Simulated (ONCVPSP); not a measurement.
# Nickel: generating and testing an ONCV potential

Do these settings give a usable potential? It is generated, then checked for transferability, scattering, ghosts and hardness.

The numbers are computed with ONCVPSP 4.0.1.1 (patched build) (PBE, scalar-relativistic, spin-unpolarised reference atom).

## (1) The atom and the settings

The settings as typed:

- element: nickel (Ni, Z = 28)
- type: optimised norm-conserving Vanderbilt (ONCV)
- frozen core: [Ne]
- valence charge: 18
- reference configuration: 3s2 3p6 3d8 4s2
- partial waves: 3s+4s: rc 1.40 bohr, ncon 4, nbas 7, qcut 7.2 1/bohr, 2 projectors; 3p: rc 1.20 bohr, ncon 4, nbas 7, qcut 9.4 1/bohr, 2 projectors, debl 1.6 Ha; 3d: rc 1.60 bohr, ncon 3, nbas 8, qcut 8.4 1/bohr, 3 projectors, debl 0.6 Ha
- local potential: polynomial inside 0.80 bohr (lpopt 2, dvloc0 0 Ha)
- core correction: Teter function, fcfact 5.75, rcfact 1.45

The outer shells as boxes (Hund's rule for the drawing; the calculation is spin-unpolarised):

```
[Ne] core
3s [↑↓]
3p [↑↓][↑↓][↑↓]
3d [↑↓][↑↓][↑↓][↑ ][↑ ]
4s [↑↓]
```

An earlier all-electron run gives the scale for the radii.

All-electron outer shells of the reference configuration (PBE, scalar-relativistic, ld1.x):

| shell | level (eV) | outermost node (bohr) | outermost maximum (bohr) |
| --- | --- | --- | --- |
| 2p | -844.68 | – | 0.16 |
| 3s | -111.06 | 0.30 | 0.64 |
| 3p | -71.39 | 0.27 | 0.65 |
| 3d | -8.87 | – | 0.63 |
| 4s | -5.64 | 0.92 | 2.24 |
| 4p | -1.22 | 1.00 | 3.17 |

## (2) The generation run

File Ni.dat:

```
# ATOM AND REFERENCE CONFIGURATION
# atsym  z   nc   nv     iexc    psfile
  Ni 28.00    3    4        4      upf
#
#   n    l    f
    1    0    2.00
    2    0    2.00
    2    1    6.00
    3    0    2.00
    3    1    6.00
    3    2    8.00
    4    0    2.00
#
# PSEUDOPOTENTIAL AND OPTIMIZATION
# lmax
    2
#
#   l,   rc,      ep,       ncon, nbas, qcut
    0    1.40    0.00    4    7    7.20
    1    1.20    0.00    4    7    9.40
    2    1.60    0.00    3    8    8.40
#
# LOCAL POTENTIAL
# lloc, lpopt,  rc(5),   dvloc0
    4    2    0.80    0.00
#
# VANDERBILT-KLEINMAN-BYLANDER PROJECTORs
# l, nproj, debl
    0    2    2.50
    1    2    1.60
    2    3    0.60
#
# MODEL CORE CHARGE
# icmod, fcfact, rcfact
    3    5.75    1.45
#
# LOG DERIVATIVE ANALYSIS
# epsh1, epsh2, depsh
   -6.00    5.00    0.04
#
# OUTPUT GRID
# rlmax, drl
    6.00    0.01
#
# TEST CONFIGURATIONS
# ncnf
    4
# nvcnf
#   n    l    f
    4
    3    0    2.00
    3    1    6.00
    3    2    8.00
    4    0    1.00
#
    4
    3    0    2.00
    3    1    6.00
    3    2    8.00
    4    0    0.00
#
    4
    3    0    2.00
    3    1    6.00
    3    2    7.00
    4    0    0.00
#
    4
    3    0    2.00
    3    1    6.00
    3    2    9.00
    4    0    1.00
#
```

Launch:

```sh
$ oncvpsp.x < Ni.dat > Ni.out
```

The output, Ni.out (without the consistency checks and plot data):

```text
ONCVPSP  (Optimized Norm-Conservinng Vanderbilt PSeudopotential)
scalar-relativistic version 4.0.1.1, modified

#   n    l    f        energy (Ha)
    1    0    2.00    -3.0179302E+02
    2    0    2.00    -3.6081658E+01
    2    1    6.00    -3.1041524E+01
    3    0    2.00    -4.0813551E+00
    3    1    6.00    -2.6234603E+00
    3    2    8.00    -3.2611809E-01
    4    0    2.00    -2.0737762E-01

Reference configufation results
  iterations    31
  all-electron total energy (Ha)   -1.52053716D+03

Begin loop to  construct optimized pseudo wave functions
and semi-local pseudopoentials for all angular momenta

Calculating optimized projector #   1

 for l=   0

    Fraction of norm inside rc  0.975688
    Optimizing pswf for qcut=   7.21 a_B^-1,  ecut=  25.96 Ha
    Residual kinetic energy error=  1.42D-05 Ha

    Energy error per electron        Cutoff
         Ha          eV             Ha
         0.01000     0.27211       11.82
         0.00100     0.02721       15.20
         0.00010     0.00272       17.80
         0.00001     0.00027       36.66

Calculating optimized projector #   2

 for l=   0

    Fraction of norm inside rc  0.060351
    Optimizing pswf for qcut=   7.21 a_B^-1,  ecut=  25.96 Ha
    Residual kinetic energy error=  6.10D-05 Ha

    Energy error per electron        Cutoff
         Ha          eV             Ha
         0.01000     0.27211        8.30
         0.00100     0.02721       11.82
         0.00010     0.00272       23.45
         0.00001     0.00027       71.15

WARNING wellstate: negative energy specified for n= 4 l=  1
WARNING scattering state with energy  0.25000000
WARNING will be used for the first projector

   Wellstate for l =  1  n =  4
     eigenvalue =   0.2500
     asymptotic potential =   0.7500
     half-point radius =  3.1267

Calculating optimized projector #   1

 for l=   1

    Fraction of norm inside rc  0.901668
    Optimizing pswf for qcut=   9.41 a_B^-1,  ecut=  44.28 Ha
    Residual kinetic energy error=  8.81D-05 Ha

    Energy error per electron        Cutoff
         Ha          eV             Ha
         0.01000     0.27211       30.43
         0.00100     0.02721       37.48
         0.00010     0.00272       44.20
         0.00001     0.00027       94.24

Calculating optimized projector #   2

 for l=   1

    Fraction of norm inside rc  0.047722
    Optimizing pswf for qcut=   9.41 a_B^-1,  ecut=  44.28 Ha
    Residual kinetic energy error=  1.81D-05 Ha

    Energy error per electron        Cutoff
         Ha          eV             Ha
         0.01000     0.27211       23.82
         0.00100     0.02721       32.78
         0.00010     0.00272       39.74
         0.00001     0.00027       46.53

   Wellstate for l =  2  n =  4
     eigenvalue =   0.2739
     asymptotic potential =   0.7739
     half-point radius =  6.6874

   Wellstate for l =  2  n =  5
     eigenvalue =   0.8739
     asymptotic potential =   1.3739
     half-point radius =  5.8674

Calculating optimized projector #   1

 for l=   2

    Fraction of norm inside rc  0.862965
    Optimizing pswf for qcut=   8.39 a_B^-1,  ecut=  35.20 Ha
    Residual kinetic energy error=  1.09D-04 Ha

    Energy error per electron        Cutoff
         Ha          eV             Ha
         0.01000     0.27211       27.00
         0.00100     0.02721       31.23
         0.00010     0.00272       35.85
         0.00001     0.00027      132.92

Calculating optimized projector #   2

 for l=   2

    Fraction of norm inside rc  0.039658
    Optimizing pswf for qcut=   8.39 a_B^-1,  ecut=  35.20 Ha
    Residual kinetic energy error=  2.16D-05 Ha

    Energy error per electron        Cutoff
         Ha          eV             Ha
         0.01000     0.27211       22.01
         0.00100     0.02721       28.14
         0.00010     0.00272       32.57
         0.00001     0.00027       41.14

Calculating optimized projector #   3

 for l=   2

    Fraction of norm inside rc  0.050675
    Optimizing pswf for qcut=   8.39 a_B^-1,  ecut=  35.20 Ha
    Residual kinetic energy error=  8.41D-05 Ha

    Energy error per electron        Cutoff
         Ha          eV             Ha
         0.01000     0.27211       24.54
         0.00100     0.02721       30.31
         0.00010     0.00272       34.91
         0.00001     0.00027       55.81

Construct Vanderbilt / Kleinmman-Bylander projectors

B matrix Hermiticity error, ll=   0
   1   2    4.1052E-04

  Orthonormal projector coefficients  6.8826E+00  1.8974E+00

B matrix Hermiticity error, ll=   1
   1   2    3.4194E-04

  Orthonormal projector coefficients  1.2847E+00 -7.0433E-01

B matrix Hermiticity error, ll=   2
   1   2    3.9508E-05
   1   3   -8.9290E-05
   2   3    1.2108E-05

  Orthonormal projector coefficients -3.0704E+02 -4.8375E+00 -2.5609E+00

Model core correction analysis
  based on d2Exc/dn_idn_j

d2excae - all-electron derivatives

   -4.366262D-02   -4.047965D-02   -2.932659D-02   -1.880464D-03
   -4.047985D-02   -3.883720D-02   -2.894607D-02   -2.235711D-03
   -2.932700D-02   -2.894630D-02   -2.657990D-02   -6.554948D-03
   -1.880311D-03   -2.235406D-03   -6.553522D-03   -3.205955D-02

d2excps - pseudofunction derivatives with no core correction

   -6.024093D-02   -4.468889D-02   -2.457630D-02   -3.157761D-03
   -4.469029D-02   -4.239215D-02   -2.728458D-02   -2.532232D-03
   -2.457616D-02   -2.728471D-02   -2.805555D-02   -6.108928D-03
   -3.158888D-03   -2.531980D-03   -6.107509D-03   -3.197080D-02

rms 2nd derivative error    4.870872E-03

rmatch, rhocmatch    0.3871   48.2939

Teter function model core charge with specified parameters

d2excps - pseudofunction derivatives with core correction

   -4.075858D-02   -3.778036D-02   -2.364720D-02   -1.963507D-03
   -3.778029D-02   -3.841205D-02   -2.684044D-02   -2.126422D-03
   -2.364718D-02   -2.684048D-02   -2.833780D-02   -6.038163D-03
   -1.963364D-03   -2.126140D-03   -6.036746D-03   -3.189795D-02

rms 2nd derivative error    2.503249E-03

Pseudoatom total energy -162.431559

Diagnostic tests using Vanderbilt-Kleinman-Bylander pseudopotentials
  1 or more projectors used as specified by nproj input data

   l    rcore       rmatch      e in        delta e   norm test  slope test

   0   1.4009017   1.4434361  -4.0813551   0.0000062   1.0002262   1.0001997
   0   1.4009017   1.4434361  -0.2073776   0.0000035   1.0000311   1.0000236

   1   1.2063078   1.2429339  -2.6234603   0.0000210   1.0001755   1.0001935
   1   1.2063078   1.2429339   0.2500000   0.0000686   1.0003617   1.0003617

   2   1.6075378   1.6563462  -0.3261181  -0.0001044   0.9999893   0.9998683
   2   1.6075378   1.6563462   0.2738819   0.0000176   1.0002024   1.0002024
   2   1.6075378   1.6563462   0.8738819  -0.0000453   1.0003220   1.0003220

 Testing for bound ghosts
   n   l    E NL Schr. Eq   E Basis Diag.   E Cutoff

   1   0       -4.081349       -4.081343     97.20
   2   0       -0.207374       -0.116213     97.20

   2   1       -2.623439       -2.623408    153.61

       2                     -227.515613    171.71  WARNING - GHOST(-)
   3   2       -0.326223       -0.325272    171.71

 Testing for highly-localized positive-energy ghosts
       l    <radius>/rc     E Basis Diag.   E Cutoff

       2        0.745405       34.394204    171.71  WARNING - GHOST(+)

       2        0.459748       62.153396    171.71  WARNING - GHOST(+)

       2        0.955638      100.577113    171.71  WARNING - GHOST(+)

Test configuration 0

   n   l     f        eae           eps        diff
   1   0  2.0000 -301.79302479
   2   0  2.0000  -36.08165790
   2   1  6.0000  -31.04152425
   3   0  2.0000   -4.08135507   -4.08134884    6.22D-06
   3   1  6.0000   -2.62346029   -2.62343933    2.10D-05
   3   2  8.0000   -0.32611809   -0.32622250   -1.04D-04
   4   0  2.0000   -0.20737762   -0.20737417    3.45D-06

    Total energies and differences
      AE_ref= -1.52053716D+03  AE_tst= -1.52053716D+03  dif=  0.00D+00
      PS_ref= -1.62431559D+02  PS_tst= -1.62431559D+02  dif= -3.81D-12
      PSP excitation error=  3.81D-12

Test configuration 1

   n   l     f        eae           eps        diff
   1   0  2.0000 -302.12970706
   2   0  2.0000  -36.41105929
   2   1  6.0000  -31.37153017
   3   0  2.0000   -4.41610021   -4.41810926   -2.01D-03
   3   1  6.0000   -2.95872329   -2.95975394   -1.03D-03
   3   2  8.0000   -0.65871516   -0.66023251   -1.52D-03
   4   0  1.0000   -0.48450941   -0.48435848    1.51D-04

    Total energies and differences
      AE_ref= -1.52053716D+03  AE_tst= -1.52019455D+03  dif=  3.43D-01
      PS_ref= -1.62431559D+02  PS_tst= -1.62088991D+02  dif=  3.43D-01
      PSP excitation error=  4.33D-05

Test configuration 2

   n   l     f        eae           eps        diff
   1   0  2.0000 -302.52322818
   2   0  2.0000  -36.79354193
   2   1  6.0000  -31.75492161
   3   0  2.0000   -4.80484065   -4.81073470   -5.89D-03
   3   1  6.0000   -3.34774717   -3.35108644   -3.34D-03
   3   2  8.0000   -1.04241554   -1.04637181   -3.96D-03

    Total energies and differences
      AE_ref= -1.52053716D+03  AE_tst= -1.51955692D+03  dif=  9.80D-01
      PS_ref= -1.62431559D+02  PS_tst= -1.61451441D+02  dif=  9.80D-01
      PSP excitation error=  1.24D-04

Test configuration 3

   n   l     f        eae           eps        diff
   1   0  2.0000 -303.27509033
   2   0  2.0000  -37.56643301
   2   1  6.0000  -32.52586860
   3   0  2.0000   -5.53382286   -5.53220130    1.62D-03
   3   1  6.0000   -4.06840434   -4.06533813    3.07D-03
   3   2  7.0000   -1.72953876   -1.71847100    1.11D-02

    Total energies and differences
      AE_ref= -1.52053716D+03  AE_tst= -1.51818005D+03  dif=  2.36D+00
      PS_ref= -1.62431559D+02  PS_tst= -1.60076401D+02  dif=  2.36D+00
      PSP excitation error=  1.96D-03

Test configuration 4

   n   l     f        eae           eps        diff
   1   0  2.0000 -301.61056432
   2   0  2.0000  -35.87778085
   2   1  6.0000  -30.83974589
   3   0  2.0000   -3.89575397   -3.89823292   -2.48D-03
   3   1  6.0000   -2.44273859   -2.44260980    1.29D-04
   3   2  9.0000   -0.17070397   -0.17320824   -2.50D-03
   4   0  1.0000   -0.16510629   -0.16351631    1.59D-03

    Total energies and differences
      AE_ref= -1.52053716D+03  AE_tst= -1.52059584D+03  dif= -5.87D-02
      PS_ref= -1.62431559D+02  PS_tst= -1.62492933D+02  dif= -6.14D-02
      PSP excitation error=  2.70D-03
```

Run time: 5.9 s. Hardware: 1 thread of Neoverse-N1, shared host.

The projector energies used in the p channel were -2.623, 0.250 Ha; the program set a typed value aside.

All-electron and pseudo partial waves u(r) = r·R(r), from the program's wave files:

| r (bohr) | 3s AE | 3s PS | 3d AE | 3d PS |
| --- | --- | --- | --- | --- |
| 0.080 | -0.1222 | 0.2499 | 0.0567 | 0.0040 |
| 0.160 | -0.6875 | 0.4869 | 0.2450 | 0.0310 |
| 0.240 | -0.4282 | 0.6993 | 0.4755 | 0.0976 |
| 0.320 | 0.1494 | 0.8771 | 0.6784 | 0.2111 |
| 0.400 | 0.6855 | 1.0134 | 0.8279 | 0.3663 |
| 0.480 | 1.0538 | 1.1045 | 0.9229 | 0.5480 |
| 0.560 | 1.2461 | 1.1500 | 0.9705 | 0.7342 |
| 0.640 | 1.2993 | 1.1528 | 0.9817 | 0.9008 |
| 0.720 | 1.2590 | 1.1185 | 0.9674 | 1.0272 |
| 0.800 | 1.1638 | 1.0542 | 0.9365 | 1.1004 |
| 0.880 | 1.0414 | 0.9681 | 0.8954 | 1.1170 |
| 0.960 | 0.9107 | 0.8682 | 0.8490 | 1.0832 |
| 1.040 | 0.7830 | 0.7621 | 0.8001 | 1.0119 |
| 1.120 | 0.6645 | 0.6563 | 0.7509 | 0.9192 |
| 1.200 | 0.5584 | 0.5561 | 0.7027 | 0.8203 |
| 1.280 | 0.4655 | 0.4651 | 0.6563 | 0.7269 |
| 1.360 | 0.3857 | 0.3856 | 0.6120 | 0.6466 |
| 1.440 | 0.3179 | 0.3179 | 0.5703 | 0.5823 |
| 1.520 | 0.2610 | 0.2609 | 0.5311 | 0.5331 |
| 1.600 | 0.2135 | 0.2135 | 0.4945 | 0.4945 |
| 1.680 | 0.1741 | 0.1741 | 0.4604 | 0.4604 |
| 1.760 | 0.1417 | 0.1416 | 0.4286 | 0.4286 |
| 1.840 | 0.1150 | 0.1150 | 0.3991 | 0.3991 |
| 1.920 | 0.0932 | 0.0932 | 0.3717 | 0.3717 |
| 2.000 | 0.0755 | 0.0754 | 0.3462 | 0.3462 |
| 2.080 | 0.0610 | 0.0610 | 0.3226 | 0.3226 |

Densities times 4π (e/bohr³); a dash where the program caps the true core:

| r (bohr) | pseudo valence | true core | model core |
| --- | --- | --- | --- |
| 0.080 | 23.2 | – | 260.4 |
| 0.240 | 35.82 | – | 154.1 |
| 0.400 | 47.66 | 39.1 | 50.9 |
| 0.560 | 48.12 | 2.49 | 7.878 |
| 0.720 | 37.67 | 0.1508 | 0.3188 |
| 0.880 | 23.65 | 0.009067 | 0.002935 |
| 1.040 | 12.44 | 0.0005542 | 0.001373 |
| 1.200 | 5.913 | 3.458e-05 | 0.0002326 |
| 1.360 | 2.842 | 2.188e-06 | 2.177e-05 |
| 1.520 | 1.552 | 1.681e-07 | 2.751e-05 |
| 1.680 | 0.9723 | 0 | 1.264e-07 |
| 1.840 | 0.655 | 0 | 0 |
| 2.000 | 0.4656 | 0 | 0 |

## (3) Transferability, from the output's test configurations

Excitation and ionisation energies from 3s2 3p6 3d8 4s2, with the error of the potential.

```tsv
valence configuration	charge	ΔE all-electron (eV)	error AE − PS (meV)
3s2 3p6 3d8 4s1	+1	9.323	+1.2
3s2 3p6 3d8 4s0	+2	26.674	+3.4
3s2 3p6 3d7 4s0	+3	64.140	+53
3s2 3p6 3d9 4s1	0	-1.597	+73
```

## (4) Scattering by logarithmic derivatives

Taken from the files of the generation run. The phase is arctan(r·R′/R) of the radial function R, unwrapped, with energies in Ha. A pole is an energy at which the radial function vanishes at the test radius. The pseudo phase is shifted by a multiple of π to meet the all-electron one at the reference energy. Levels narrower than the energy grid can be missing from the poles. The last column is the largest difference on the grid between −0.5 and +0.5 Ha.

```tsv
channel	radius (bohr)	reference (Ha)	poles AE	poles PS	window around the reference with phases within 0.05 rad (Ha)	largest difference near zero (rad)
s	1.42	-0.21	-3.79	-3.79	the whole range	0.000
p	1.22	-2.62	-1.67	-1.67	the whole range	0.000
d	1.63	-0.33	0.04	0.04	the whole range	0.000
```

Phases (rad) along the scan:

| E (Ha) | d AE | d PS | s AE | s PS |
| --- | --- | --- | --- | --- |
| -5.96 | 1.358 | 1.358 | 1.199 | 1.199 |
| -5.40 | 1.345 | 1.345 | 1.106 | 1.106 |
| -4.84 | 1.329 | 1.330 | 0.811 | 0.811 |
| -4.28 | 1.310 | 1.310 | -0.976 | -0.976 |
| -3.72 | 1.286 | 1.286 | -1.599 | -1.599 |
| -3.16 | 1.254 | 1.254 | -1.746 | -1.746 |
| -2.60 | 1.208 | 1.208 | -1.833 | -1.833 |
| -2.04 | 1.135 | 1.135 | -1.910 | -1.910 |
| -1.48 | 0.989 | 0.989 | -1.998 | -1.998 |
| -0.92 | 0.507 | 0.507 | -2.117 | -2.117 |
| -0.36 | -1.122 | -1.122 | -2.301 | -2.301 |
| 0.20 | -1.663 | -1.663 | -2.613 | -2.613 |
| 0.76 | -1.906 | -1.906 | -3.120 | -3.120 |
| 1.32 | -2.201 | -2.201 | -3.674 | -3.675 |
| 1.88 | -2.813 | -2.813 | -4.045 | -4.047 |
| 2.44 | -3.719 | -3.717 | -4.259 | -4.261 |
| 3.00 | -4.197 | -4.195 | -4.389 | -4.391 |
| 3.56 | -4.406 | -4.402 | -4.474 | -4.477 |
| 4.12 | -4.518 | -4.514 | -4.535 | -4.538 |
| 4.68 | -4.591 | -4.585 | -4.582 | -4.585 |

## (5) Convergence and ghost test

Read off the output, the cutoffs (Ha) at which the residual kinetic energy of the hardest occupied pseudo-wave falls to 1 and 0.1 mHa per electron: 37 Ha and 44 Ha.

The program's own ghost test: GHOST(-) flagged for d at -6191.0 eV; GHOST(+) flagged for d at 935.9 eV, d at 1691.3 eV, d at 2736.8 eV.

Cutoff (Ha) at which the first wave of each channel reaches a given error (Ha per electron):

| error | s | p | d |
| --- | --- | --- | --- |
| 1.0e-02 | 11.8 | 30.4 | 27.0 |
| 3.2e-03 | 13.5 | 34.3 | 29.2 |
| 1.0e-03 | 15.2 | 37.5 | 31.2 |
| 3.2e-04 | 16.5 | 40.9 | 33.4 |
| 1.0e-04 | 17.8 | 44.2 | 35.9 |
| 3.2e-05 | 19.9 | 62.3 | 93.0 |
| 1.0e-05 | 36.7 | 94.2 | 132.9 |

## (6) Results

| quantity | value |
| --- | --- |
| cutoffs for 1 and 0.1 mHa per electron, occupied waves | 37 Ha and 44 Ha |
| bound ghosts | d at -6191.02 eV |
| GHOST(+) flags | d at 936 eV, d at 1691 eV, d at 2737 eV |
| largest test error (AE − PS) | +73 meV, for 3s2 3p6 3d9 4s1 |
| largest phase difference near zero energy, channels read | 0.000 rad |
| rms error of d²Exc/dn², without and with the model core | 4.87 and 2.50 mHa |
| projector energies reset by the program | p: -2.623, 0.250 Ha |

In words: It has a bound ghost (d), a state that the atom doesn't have, and that rules the file out. The worst unpolarised test, 3s2 3p6 3d9 4s1, is off by 73 meV on 1.6 eV; by total energies transferability rates as fair. The potential is hard: the looser tolerance needs 37 Ha. At the looser tolerance the 3p wave is the slowest; 3d needs 31 Ha. Near zero energy the phases of the channels with partial waves agree within 0.001 rad. The program also flags highly localised states, GHOST(+) (d).
